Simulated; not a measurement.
# In4Sb3As: a trial structure relaxed, part 2 of 4

The task: take a trial cell of In4Sb3As to zero force and stress.

DFT PBE, scalar-relativistic, plane waves, PAW. Earlier steps stand in the parts before.

**3. A loose first relaxation**

Contents of input.yaml:

```yaml
crystal:
  lattice:
    - [4.24386868, 0.0, 0.0]
    - [0.0, 4.24386868, 0.0]
    - [0.0, 0.0, 12.00347328]
  atoms:
    - { symbol: In, position: [0.5, 0.0, 0.875] }
    - { symbol: In, position: [0.0, 0.5, 0.125] }
    - { symbol: In, position: [0.5, 0.0, 0.375] }
    - { symbol: In, position: [0.0, 0.5, 0.625] }
    - { symbol: Sb, position: [0.0, 0.0, 0.25] }
    - { symbol: Sb, position: [0.5, 0.5, 0.5] }
    - { symbol: Sb, position: [0.0, 0.0, 0.75] }
    - { symbol: As, position: [0.5, 0.5, 0.0] }
basis:
  ecutwfc: 420
kpoints:
  mp_grid: { grid: [4, 4, 2] }
hamiltonian:
  xc: pbe
scf:
  occupations: { method: gaussian, width: 0.1 }
  lower_state_search: "off"
output:
  forces: true
  stress: true
  eigenvalues: true
relax:
  adjacent_minimum: "off"
  f_tol: 0.04
  max_steps: 70
  cell: { stress_tol: 0.4 }
```

Started as:

```sh
> dft run input.yaml --threads 1 --pin off --max-ram 2560MiB --backend cpu --events-out ev --progress --plain --runs-dir out
```

Log:

```text
Warning: RAYON_NUM_THREADS=1 ignored (pool sized by the plan → 1); use --threads N
Engine: dft, aarch64-unknown-linux-gnu
Pseudopotentials: kind: paw
Pseudopotential: In, paw, valence charge 13, recommended cutoff 420 eV (normal), In.paw
Pseudopotential: Sb, paw, valence charge 15, recommended cutoff 420 eV (normal), Sb.paw
Pseudopotential: As, paw, valence charge 15, recommended cutoff 420 eV (normal), As.paw
Functional definition: PBE
  parameter kappa = 0.804
  parameter beta = 0.06672455060314922
  exchange = pbe_x(kappa = kappa, mu = beta*pi^2/3)
  correlation = pbe_c(beta = beta)
Crystal: 8 atoms, lattice volume = 216.188 Å³
Basis set: ecut = 420 eV, 4225 PW (Γ), exchange–correlation on 60×60×162 points (8 copies of the dense FFT grid, shifted against one another)
Bands: 68, of which v1, the nominal top of the filled ones, is band 56 counted from 1 (55 counted from 0)
Symmetry: 8 space group operations
Space group: P-4m2 (ITA 115), of the structure as read, at distance tolerance 6.0e-5 Å
k-points: 12 of 32
Non-local potential: In, projectors of the file, l = 0: 2, l = 1: 2, l = 2: 2, l = 3: 2
Non-local potential: Sb, projectors of the file, l = 0: 2, l = 1: 2, l = 2: 2, l = 3: 2
Non-local potential: As, projectors of the file, l = 0: 2, l = 1: 2, l = 2: 3, l = 3: 1
PAW form: soft (Blöchl's): semilocal exchange-correlation on the pseudo side does not see the compensation charge
PAW one-centre angular grid: In, 590 points (default); XC on 64 Gauss nodes
PAW one-centre angular grid: Sb, 590 points (default); XC on 64 Gauss nodes
PAW one-centre angular grid: As, 590 points (default); XC on 64 Gauss nodes
Initial density: superposition of atomic densities (neutral atoms: chi_scale 0, normalization atom), corrected by the library's trained network
Initial wavefunctions: pseudopotential atomic-orbital guess
Functional: x = pbe(κ = 0.804, μ = 0.2195149727645171), c = pbe(β = 0.06672455060314922)
SCF iter   1: F=—  HF=-46698.886289 eV  |F-HF|=—  |Δ(HF+E_count)|=         —  Δρ=1.33e-3  dr2=6.13e-3  ethr=1.77e-3  ⟨swp⟩=7.0  Hψ=3532  notcnv=0
preconditioner: auto → Resta (q_TF=auto, 2.445 Å⁻¹)  ε∞=3.2  [insulator: Δε(μ)=0.670 eV  Ē_g=14.291 eV  σ=0.100 eV  W_gap=1.00  n_scr=56 (ndim 8)  ℏωp=21.4 eV  f_vac=0.053  D(μ)=0.00/eV (n_scr^D=0)  ε∞_Penn≈3.2]
SCF iter   2: F=—  HF=-46698.884052 eV  |F-HF|=—  |Δ(HF+E_count)|=   2.24e-3  Δρ=6.24e-4  dr2=1.14e-3  ethr=5.47e-6  ⟨swp⟩=2.0  Hψ=1519  notcnv=0
SCF iter   3: F=—  HF=-46698.884108 eV  |F-HF|=—  |Δ(HF+E_count)|=   5.60e-5  Δρ=2.37e-4  dr2=1.94e-4  ethr=1.02e-6  ⟨swp⟩=2.0  Hψ=1356  notcnv=0
SCF iter   4: F=—  HF=-46698.884157 eV  |F-HF|=—  |Δ(HF+E_count)|=   4.85e-5  Δρ=8.47e-5  dr2=2.37e-5  ethr=1.73e-7  ⟨swp⟩=2.0  Hψ=914  notcnv=0
SCF iter   5: F=—  HF=-46698.884221 eV  |F-HF|=—  |Δ(HF+E_count)|=   6.38e-5  Δρ=3.20e-5  dr2=5.71e-6  ethr=2.12e-8  ⟨swp⟩=2.0  Hψ=1356  notcnv=0
SCF iter   6: F=—  HF=-46698.884222 eV  |F-HF|=—  |Δ(HF+E_count)|=   1.16e-6  Δρ=1.18e-5  dr2=4.84e-7  ethr=5.09e-9  ⟨swp⟩=2.0  Hψ=1356  notcnv=0
SCF iter   7: F=-46698.884222 eV  HF=-46698.884222 eV  |F-HF|=2.13e-8  |Δ(HF+E_count)|=   7.36e-7  Δρ=2.89e-6  dr2=2.45e-8  ethr=8.93e-11  ⟨swp⟩=9.8  Hψ=3725  notcnv=0
SCF 1 converged in 7 iterations: F = -46698.884222 eV  dr2 = 2.45e-8
relax step   1: F+E_penalty+E_count = -46698.88422244 eV  Δ(F+E_penalty+E_count) = +0.000e0 eV  max|allowed force component| = 1.628e0 eV/Å  Δτ_max = 0.0000 Å  P = +18.547 GPa  Ω = 216.188 Å³  (7 SCF iters, dr2 threshold 1.00e-7 eV, accepted)
Crystal: 8 atoms, lattice volume = 248.788 Å³
Basis set: ecut = 420 eV, 4945 PW (Γ), exchange–correlation on 60×60×162 points (8 copies of the dense FFT grid, shifted against one another)
Initial density: handed on by an earlier stage of this run
Initial wavefunctions: those handed on with the density
iter 1 solved again at ethr=9.09e-5 eV; its pass at ethr=3.10e-3 eV (dr2=1.02e-1 eV) is discarded
SCF iter   1: F=—  HF=-46701.390464 eV  |F-HF|=—  |Δ(HF+E_count)|=         —  Δρ=6.53e-3  dr2=9.90e-2  ethr=9.09e-5  ⟨swp⟩=1.8  Hψ=4692  notcnv=0
preconditioner: auto → LDOS  [insulator: Δε(μ)=0.410 eV  Ē_g=13.703 eV  σ=0.100 eV  W_gap=0.62  n_scr=56 (ndim 8)  ℏωp=20.0 eV  f_vac=0.119  D(μ)=1.00/eV (n_scr^D=2)  ε∞_Penn≈3.1  β→1.0]
SCF iter   2: F=—  HF=-46701.413298 eV  |F-HF|=—  |Δ(HF+E_count)|=   2.28e-2  Δρ=3.09e-3  dr2=5.23e-2  ethr=8.84e-5  ⟨swp⟩=2.4  Hψ=1368  notcnv=0
SCF iter   3: F=—  HF=-46701.401245 eV  |F-HF|=—  |Δ(HF+E_count)|=   1.21e-2  Δρ=1.11e-3  dr2=9.99e-3  ethr=4.67e-5  ⟨swp⟩=2.2  Hψ=1376  notcnv=0  defer=2
SCF iter   4: F=—  HF=-46701.399369 eV  |F-HF|=—  |Δ(HF+E_count)|=   1.88e-3  Δρ=3.86e-4  dr2=5.23e-4  ethr=8.92e-6  ⟨swp⟩=2.1  Hψ=1507  notcnv=0  defer=2
SCF iter   5: F=—  HF=-46701.399202 eV  |F-HF|=—  |Δ(HF+E_count)|=   1.67e-4  Δρ=6.10e-5  dr2=1.59e-5  ethr=4.67e-7  ⟨swp⟩=2.0  Hψ=1453  notcnv=0  defer=2
SCF iter   6: F=-46701.399209 eV  HF=-46701.399209 eV  |F-HF|=2.16e-7  |Δ(HF+E_count)|=   7.05e-6  Δρ=1.36e-5  dr2=6.42e-7  ethr=7.14e-10  ⟨swp⟩=7.8  Hψ=4410  notcnv=0
SCF 2 converged in 6 iterations: F = -46701.399209 eV  dr2 = 6.42e-7
relax step   2: F+E_penalty+E_count = -46701.39920918 eV  Δ(F+E_penalty+E_count) = -2.515e0 eV  max|allowed force component| = 3.077e-1 eV/Å  Δτ_max = 0.1089 Å  P = +5.919 GPa  Ω = 248.788 Å³  energy of the carried Pulay correction = -8.676e-3 eV  (6 SCF iters, dr2 threshold 8.00e-7 eV, accepted)
Crystal: 8 atoms, lattice volume = 272.789 Å³
Basis set: ecut = 420 eV, 5339 PW (Γ), exchange–correlation on 60×60×162 points (8 copies of the dense FFT grid, shifted against one another)
iter 1 solved again at ethr=4.72e-5 eV; its pass at ethr=3.10e-3 eV (dr2=5.28e-2 eV) is discarded
SCF iter   1: F=—  HF=-46701.740383 eV  |F-HF|=—  |Δ(HF+E_count)|=         —  Δρ=4.59e-3  dr2=5.16e-2  ethr=4.72e-5  ⟨swp⟩=1.9  Hψ=4703  notcnv=0
preconditioner: auto → LDOS  [insulator: Δε(μ)=0.308 eV  Ē_g=13.329 eV  σ=0.100 eV  W_gap=0.53  n_scr=56 (ndim 8)  ℏωp=19.1 eV  f_vac=0.133  D(μ)=0.80/eV (n_scr^D=2)  ε∞_Penn≈3.0  β→1.0]
SCF iter   2: F=—  HF=-46701.742665 eV  |F-HF|=—  |Δ(HF+E_count)|=   2.28e-3  Δρ=1.38e-3  dr2=1.80e-2  ethr=4.60e-5  ⟨swp⟩=2.2  Hψ=1301  notcnv=0
SCF iter   3: F=—  HF=-46701.739952 eV  |F-HF|=—  |Δ(HF+E_count)|=   2.71e-3  Δρ=6.33e-4  dr2=6.39e-3  ethr=1.61e-5  ⟨swp⟩=2.0  Hψ=1489  notcnv=0
SCF iter   4: F=—  HF=-46701.738734 eV  |F-HF|=—  |Δ(HF+E_count)|=   1.22e-3  Δρ=2.44e-4  dr2=3.35e-4  ethr=5.71e-6  ⟨swp⟩=2.5  Hψ=1248  notcnv=0
SCF iter   5: F=—  HF=-46701.738647 eV  |F-HF|=—  |Δ(HF+E_count)|=   8.74e-5  Δρ=3.68e-5  dr2=2.43e-5  ethr=2.99e-7  ⟨swp⟩=2.0  Hψ=1287  notcnv=0
SCF iter   6: F=—  HF=-46701.738642 eV  |F-HF|=—  |Δ(HF+E_count)|=   4.50e-6  Δρ=1.35e-5  dr2=9.88e-7  ethr=2.17e-8  ⟨swp⟩=2.0  Hψ=1222  notcnv=0
SCF iter   7: F=-46701.738642 eV  HF=-46701.738642 eV  |F-HF|=1.23e-8  |Δ(HF+E_count)|=   7.43e-9  Δρ=2.35e-6  dr2=2.66e-8  ethr=7.14e-10  ⟨swp⟩=8.2  Hψ=3750  notcnv=0
SCF 3 converged in 7 iterations: F = -46701.738642 eV  dr2 = 2.66e-8
relax step   3: F+E_penalty+E_count = -46701.73864203 eV  Δ(F+E_penalty+E_count) = -3.394e-1 eV  max|allowed force component| = 7.738e-1 eV/Å  Δτ_max = 0.0977 Å  P = +1.072 GPa  Ω = 272.789 Å³  energy of the carried Pulay correction = -1.433e-2 eV  (7 SCF iters, dr2 threshold 8.00e-7 eV, accepted)
Crystal: 8 atoms, lattice volume = 276.751 Å³
Basis set: ecut = 420 eV, 5419 PW (Γ), exchange–correlation on 60×60×162 points (8 copies of the dense FFT grid, shifted against one another)
iter 1 solved again at ethr=4.34e-5 eV; its pass at ethr=3.10e-3 eV (dr2=4.87e-2 eV) is discarded
SCF iter   1: F=—  HF=-46701.927560 eV  |F-HF|=—  |Δ(HF+E_count)|=         —  Δρ=5.87e-3  dr2=4.92e-2  ethr=4.34e-5  ⟨swp⟩=2.1  Hψ=4509  notcnv=0
preconditioner: auto → LDOS  [insulator: Δε(μ)=0.276 eV  Ē_g=13.275 eV  σ=0.100 eV  W_gap=0.66  n_scr=56 (ndim 8)  ℏωp=18.9 eV  f_vac=0.120  D(μ)=0.97/eV (n_scr^D=2)  ε∞_Penn≈3.0  β→1.0]
SCF iter   2: F=—  HF=-46701.922497 eV  |F-HF|=—  |Δ(HF+E_count)|=   5.06e-3  Δρ=1.98e-3  dr2=1.10e-2  ethr=4.34e-5  ⟨swp⟩=2.0  Hψ=1258  notcnv=0
SCF iter   3: F=—  HF=-46701.919013 eV  |F-HF|=—  |Δ(HF+E_count)|=   3.48e-3  Δρ=8.33e-4  dr2=3.40e-3  ethr=9.81e-6  ⟨swp⟩=2.0  Hψ=1489  notcnv=0
SCF iter   4: F=—  HF=-46701.917977 eV  |F-HF|=—  |Δ(HF+E_count)|=   1.04e-3  Δρ=2.37e-4  dr2=1.88e-4  ethr=3.04e-6  ⟨swp⟩=2.0  Hψ=1209  notcnv=0
SCF iter   5: F=—  HF=-46701.917919 eV  |F-HF|=—  |Δ(HF+E_count)|=   5.77e-5  Δρ=4.33e-5  dr2=1.40e-5  ethr=1.68e-7  ⟨swp⟩=2.0  Hψ=1465  notcnv=0
SCF iter   6: F=-46701.917916 eV  HF=-46701.917916 eV  |F-HF|=1.28e-7  |Δ(HF+E_count)|=   3.16e-6  Δρ=1.13e-5  dr2=3.77e-7  ethr=7.14e-10  ⟨swp⟩=5.9  Hψ=4337  notcnv=0
SCF 4 converged in 6 iterations: F = -46701.917916 eV  dr2 = 3.77e-7
relax step   4: F+E_penalty+E_count = -46701.91791578 eV  Δ(F+E_penalty+E_count) = -1.793e-1 eV  max|allowed force component| = 6.557e-2 eV/Å  Δτ_max = 0.1281 Å  P = +0.195 GPa  Ω = 276.751 Å³  energy of the carried Pulay correction = -1.521e-2 eV  (6 SCF iters, dr2 threshold 8.00e-7 eV, accepted)
Crystal: 8 atoms, lattice volume = 277.743 Å³
Basis set: ecut = 420 eV, 5435 PW (Γ), exchange–correlation on 60×60×162 points (8 copies of the dense FFT grid, shifted against one another)
iter 1 solved again at ethr=5.33e-7 eV; its pass at ethr=3.10e-3 eV (dr2=5.97e-4 eV) is discarded
SCF iter   1: F=—  HF=-46701.920023 eV  |F-HF|=—  |Δ(HF+E_count)|=         —  Δρ=5.00e-4  dr2=4.30e-4  ethr=5.33e-7  ⟨swp⟩=3.0  Hψ=4209  notcnv=0
preconditioner: auto → LDOS  [insulator: Δε(μ)=0.240 eV  Ē_g=13.249 eV  σ=0.100 eV  W_gap=0.59  n_scr=56 (ndim 8)  ℏωp=18.9 eV  f_vac=0.119  D(μ)=0.96/eV (n_scr^D=2)  ε∞_Penn≈3.0  β→1.0]
SCF iter   2: F=—  HF=-46701.920021 eV  |F-HF|=—  |Δ(HF+E_count)|=   1.70e-6  Δρ=1.93e-4  dr2=1.70e-4  ethr=3.84e-7  ⟨swp⟩=2.0  Hψ=1249  notcnv=0
SCF iter   3: F=—  HF=-46701.920013 eV  |F-HF|=—  |Δ(HF+E_count)|=   8.60e-6  Δρ=7.53e-5  dr2=5.18e-5  ethr=1.52e-7  ⟨swp⟩=2.0  Hψ=1249  notcnv=0
SCF iter   4: F=—  HF=-46701.920002 eV  |F-HF|=—  |Δ(HF+E_count)|=   1.04e-5  Δρ=2.97e-5  dr2=3.37e-6  ethr=4.62e-8  ⟨swp⟩=2.1  Hψ=1476  notcnv=0
SCF iter   5: F=-46701.920001 eV  HF=-46701.920001 eV  |F-HF|=1.07e-7  |Δ(HF+E_count)|=   1.21e-6  Δρ=5.15e-6  dr2=1.53e-7  ethr=2.40e-10  ⟨swp⟩=5.8  Hψ=4010  notcnv=0
SCF 5 converged in 5 iterations: F = -46701.920001 eV  dr2 = 1.53e-7
relax step   5: F+E_penalty+E_count = -46701.92000079 eV  Δ(F+E_penalty+E_count) = -2.085e-3 eV  max|allowed force component| = 4.571e-3 eV/Å  Δτ_max = 0.0107 Å  P = +0.029 GPa  Ω = 277.743 Å³  energy of the carried Pulay correction = -1.543e-2 eV  (5 SCF iters, dr2 threshold 2.69e-7 eV, accepted)
Basis set: ecut = 420 eV, 5435 PW (Γ), exchange–correlation on 64×64×180 points (8 copies of the dense FFT grid, shifted against one another)
Initial wavefunctions: pseudopotential atomic-orbital guess (no wavefunctions were taken with the density)
iter 1 solved again at ethr=4.66e-7 eV; its pass at ethr=3.10e-3 eV (dr2=5.22e-4 eV) is discarded
SCF iter   1: F=—  HF=-46701.939347 eV  |F-HF|=—  |Δ(HF+E_count)|=         —  Δρ=1.82e-4  dr2=1.40e-5  ethr=4.66e-7  ⟨swp⟩=3.0  Hψ=5153  notcnv=0
preconditioner: auto → LDOS  [insulator: Δε(μ)=0.240 eV  Ē_g=13.248 eV  σ=0.100 eV  W_gap=0.58  n_scr=56 (ndim 8)  ℏωp=18.9 eV  f_vac=0.118  D(μ)=0.96/eV (n_scr^D=2)  ε∞_Penn≈3.0  β→1.0]
SCF iter   2: F=—  HF=-46701.939638 eV  |F-HF|=—  |Δ(HF+E_count)|=   2.91e-4  Δρ=4.59e-5  dr2=6.56e-6  ethr=1.25e-8  ⟨swp⟩=2.0  Hψ=1490  notcnv=0
SCF iter   3: F=—  HF=-46701.939700 eV  |F-HF|=—  |Δ(HF+E_count)|=   6.20e-5  Δρ=1.57e-5  dr2=9.25e-7  ethr=5.86e-9  ⟨swp⟩=2.0  Hψ=1489  notcnv=0
SCF iter   4: F=—  HF=-46701.939700 eV  |F-HF|=—  |Δ(HF+E_count)|=   5.25e-7  Δρ=3.98e-6  dr2=2.90e-8  ethr=8.26e-10  ⟨swp⟩=2.0  Hψ=1489  notcnv=0
SCF iter   5: F=-46701.939700 eV  HF=-46701.939700 eV  |F-HF|=6.55e-11  |Δ(HF+E_count)|=   4.47e-8  Δρ=7.18e-7  dr2=2.51e-9  ethr=4.57e-12  ⟨swp⟩=7.3  Hψ=3597  notcnv=0
SCF 6 converged in 5 iterations: F = -46701.939700 eV  dr2 = 2.51e-9
relax step   6: F+E_penalty+E_count = -46701.93970019 eV  Δ(F+E_penalty+E_count) = -1.970e-2 eV  max|allowed force component| = 4.784e-3 eV/Å  Δτ_max = 0.0000 Å  P = +0.142 GPa  Ω = 277.743 Å³  stress off target by 1.73e-1 GPa  SCF on the basis re-selected at this cell (its energy is not comparable with the rows above)  (5 SCF iters)
basis re-selected at this cell: Δ(F+E_penalty+E_count) = -1.970e-2 eV, ΔP = +0.114 GPa vs the last step (what re-selecting the basis moved, of the pressure what is left beyond the Pulay correction that the steps carried, after the strain that the cell walked since its last selection, with what the two solves' SCF thresholds leave and, on support functions, any second-order correction that the steps lacked; it is no measure of the basis error at this ecutwfc). The dense FFT grid was sized anew with the basis: this SCF ran on 32×32×90 points, the steps before it on 30×30×81, so part of this shift can come from that change (see relax.cell in the input reference). This SCF's stress stands 1.73e-1 GPa from its target on what of the cell is left free (relax.cell.stress_tol is 4.00e-1 GPa) and its largest allowed force component is 4.78e-3 eV/Å (relax.f_tol is 4.00e-2 eV/Å): within both
SCF converged after 5 iterations
Free energy (F): -46701.939700 eV
Harris-Foulkes:  -46701.939700 eV  (|F-HF|=6.55e-11)
Internal energy: -46701.934912 eV  (E = F + TS)
E sigma→0 (E₀):  -46701.937306 eV
Entropy (-TS):   -0.004789 eV (-0.599 meV/atom)
Fermi energy:    6.683405 eV
--- Per-component energies (eV) ---
  E_band       = -1175.646999
  E_kinetic    = 1692.990782
  E_local      = -13316.194624  (includes V_loc(G=0)·N_el)
  E_nonlocal   = 1885.984756
  E_hartree    = 5897.102699
  E_xc         = -1352.875667
  E_vxc        = -761.382527  (∫ρ·V_xc dr)
  E_paw        = -32184.290415  (= ΣΔE_a)
  E_vpaw       = -2471.251023  (= ΣTr[D̂ρ^β])
  E_aug_tail   = 0.000106  (compensation charges beyond the density's cutoff)
  E_ewald      = -9324.652549
  E_smearing   = -0.004789  (= −TS)
  E_closure    = 0.000000  (closes the sum)
  Σ components = -46701.939700   (vs F -46701.939700, Δ=0.00e0)
--- Forces (eV/Å), atoms counted from 1 ---
  atom   1  In     0.00000000     0.00000000     0.00478403
  atom   2  In     0.00000000     0.00000000    -0.00478403
  atom   3  In     0.00000000     0.00000000     0.00134589
  atom   4  In     0.00000000     0.00000000    -0.00134589
  atom   5  Sb    -0.00000000    -0.00000000    -0.00293519
  atom   6  Sb    -0.00000000    -0.00000000    -0.00000000
  atom   7  Sb    -0.00000000    -0.00000000     0.00293519
  atom   8  As    -0.00000000    -0.00000000    -0.00000000
  max |Σ_I F_I| component: 1.91e-16 eV/Å
--- Stress (GPa, compression-positive) ---
        0.172938      -0.000000      -0.000000
       -0.000000       0.172938      -0.000000
       -0.000000      -0.000000       0.080563
  P = ⅓ Tr σ = 0.1421 GPa (1.421 kbar)
--- Band table (eV; the first three rows and the last of 12) ---
  k-point 0: bands = ["-28.5134", "-28.5076", "-28.5041", "-28.5041", "-28.4978", "-21.7669", "-21.7669", "-21.7588", "-21.7574", "-21.7490", "-21.7490", "-21.7460", "-21.7460", "-21.7428", "-21.7404", "-21.7404", "-21.7358", "-21.7358", "-21.7216", "-21.7216", "-7.8902", "-7.8290", "-7.8268", "-7.8141", "-7.8141", "-7.7911", "-7.7837", "-7.7837", "-7.7733", "-7.7733", "-7.7656", "-7.7543", "-7.7543", "-7.7520", "-7.7288", "-7.7271", "-7.7199", "-7.7173", "-7.7105", "-7.7076", "-4.2604", "-3.3365", "-2.9971", "-2.0849", "1.0880", "2.8817", "3.1799", "4.4428", "4.4428", "5.2122", "5.2122", "5.4679", "5.4679", "5.9986", "6.6447", "6.6447", "6.6686", "7.9474", "8.1093", "8.2932", "8.3953", "9.0001", "9.2253", "9.8224", "9.8224", "9.8311", "11.8427", "11.8427"]
  k-point 1: bands = ["-28.5134", "-28.5076", "-28.5041", "-28.5041", "-28.4978", "-21.7669", "-21.7669", "-21.7588", "-21.7574", "-21.7490", "-21.7490", "-21.7460", "-21.7460", "-21.7428", "-21.7404", "-21.7404", "-21.7358", "-21.7358", "-21.7216", "-21.7216", "-7.8891", "-7.8422", "-7.8136", "-7.8136", "-7.8070", "-7.7987", "-7.7871", "-7.7871", "-7.7687", "-7.7687", "-7.7658", "-7.7559", "-7.7559", "-7.7521", "-7.7288", "-7.7270", "-7.7199", "-7.7174", "-7.7103", "-7.7077", "-4.2437", "-3.4936", "-2.6625", "-2.3191", "1.5814", "1.8243", "4.4567", "4.5189", "4.5189", "4.7574", "4.8875", "4.8875", "6.0330", "6.0330", "6.2661", "6.2661", "7.7904", "7.8172", "8.1101", "8.1482", "8.6055", "8.6510", "9.1976", "9.4024", "10.3892", "10.3892", "10.6788", "10.6788"]
  k-point 2: bands = ["-28.5134", "-28.5076", "-28.5042", "-28.5041", "-28.4977", "-21.7672", "-21.7669", "-21.7586", "-21.7568", "-21.7492", "-21.7490", "-21.7462", "-21.7460", "-21.7429", "-21.7403", "-21.7399", "-21.7354", "-21.7350", "-21.7218", "-21.7218", "-7.8833", "-7.8400", "-7.8291", "-7.8154", "-7.8101", "-7.7871", "-7.7848", "-7.7830", "-7.7786", "-7.7726", "-7.7633", "-7.7586", "-7.7575", "-7.7470", "-7.7282", "-7.7222", "-7.7202", "-7.7179", "-7.7122", "-7.7105", "-4.0084", "-3.0685", "-2.7452", "-2.0958", "1.1861", "2.0350", "2.2541", "3.7252", "3.8682", "4.7321", "5.1974", "5.3469", "5.3952", "5.6462", "5.6776", "6.4175", "7.7639", "8.1554", "8.2973", "8.4072", "9.7449", "10.1145", "10.1720", "10.2350", "10.2968", "10.9555", "11.1350", "11.3540"]
  k-point 11: bands = ["-28.5132", "-28.5077", "-28.5042", "-28.5042", "-28.4977", "-21.7675", "-21.7675", "-21.7576", "-21.7550", "-21.7495", "-21.7495", "-21.7465", "-21.7465", "-21.7435", "-21.7391", "-21.7390", "-21.7334", "-21.7334", "-21.7223", "-21.7223", "-7.9071", "-7.8746", "-7.8640", "-7.8465", "-7.7700", "-7.7697", "-7.7695", "-7.7695", "-7.7627", "-7.7550", "-7.7496", "-7.7496", "-7.7446", "-7.7446", "-7.7346", "-7.7346", "-7.7223", "-7.7223", "-7.7121", "-7.7121", "-3.2975", "-1.8702", "-1.8686", "-1.8564", "1.0079", "1.0079", "1.1004", "1.1004", "4.2826", "4.2826", "4.3151", "4.3181", "4.3375", "4.3375", "4.3900", "4.4372", "8.8427", "8.8427", "8.9097", "8.9316", "9.0064", "9.0691", "9.0814", "9.0814", "12.9339", "12.9556", "12.9556", "13.1077"]
--- Relaxed structure (5 steps of the walk, 5 accepted, 1 SCFs on fresh bases) ---
  F+E_penalty+E_count = -46701.93970019 eV   max|allowed force component| = 4.784e-3 eV/Å   (the final SCF, on the basis selected at the relaxed cell)
  cell:  # Å, volume = 277.7429 Å³
    - [4.641350278642352, 5.447352496332348e-34, -6.519800019047778e-33]
    - [5.447352496332348e-34, 4.641350278642352, 0.0]
    - [-1.8440779208932425e-32, 0.0, 12.893009908791084]
  atoms:
    - { symbol: In, position: [0.49999999999999994, 1.0691058840368783e-50, 0.8874991138713128] }
    - { symbol: In, position: [3.062540064052061e-33, 0.49999999999999994, 0.11250088612868721] }
    - { symbol: In, position: [0.49999999999999994, 1.0691058840368783e-50, 0.3706279498370064] }
    - { symbol: In, position: [-2.746287952783893e-33, 0.49999999999999994, 0.6293720501629934] }
    - { symbol: Sb, position: [5.195469101484013e-33, -4.941655285889308e-83, 0.24168792358700816] }
    - { symbol: Sb, position: [0.49999999999999994, 0.49999999999999994, 0.49999999999999994] }
    - { symbol: Sb, position: [-1.6968414848984905e-33, -6.588873714519077e-83, 0.7583120764129917] }
    - { symbol: As, position: [0.49999999999999994, 0.49999999999999994, 3.6129615060400394e-20] }
```

Run time: 87 s. Hardware: 1 thread of Arm Neoverse V2, shared host; peak memory 0.55 GiB.

Step by step:

```
step  energy from step 1 (eV/cell)  largest force component (eV/Å)  pressure (GPa)  volume (Å³)
   1                        0.0000                          1.6278           18.55       216.19
   2                       -2.5150                          0.3077            5.92       248.79
   3                       -2.8544                          0.7738            1.07       272.79
   4                       -3.0337                          0.0656            0.19       276.75
   5                       -3.0358                          0.0046            0.03       277.74
   6                       -3.0555                          0.0048            0.14       277.74
```

Step 1 is the start. Step 6 repeats the geometry before it on a plane-wave basis chosen anew for that cell, so its energy need not be comparable with the rows above.

|  | before | after | change |
| --- | --- | --- | --- |
| a (Å) | 4.244 | 4.641 | +9.4 % |
| b (Å) | 4.244 | 4.641 | +9.4 % |
| c (Å) | 12.003 | 12.893 | +7.4 % |
| volume (Å³/atom) | 27.02 | 34.72 | +28.5 % |
| shortest distance (Å) | 2.599 | 2.737 | +5.3 % |
| space group (0.01 Å) | P-4m2 | P-4m2 | same |

Forces and stress were held to the start's 8 operations: a distortion of lower symmetry was not tested.

[end of part 2 of 4]
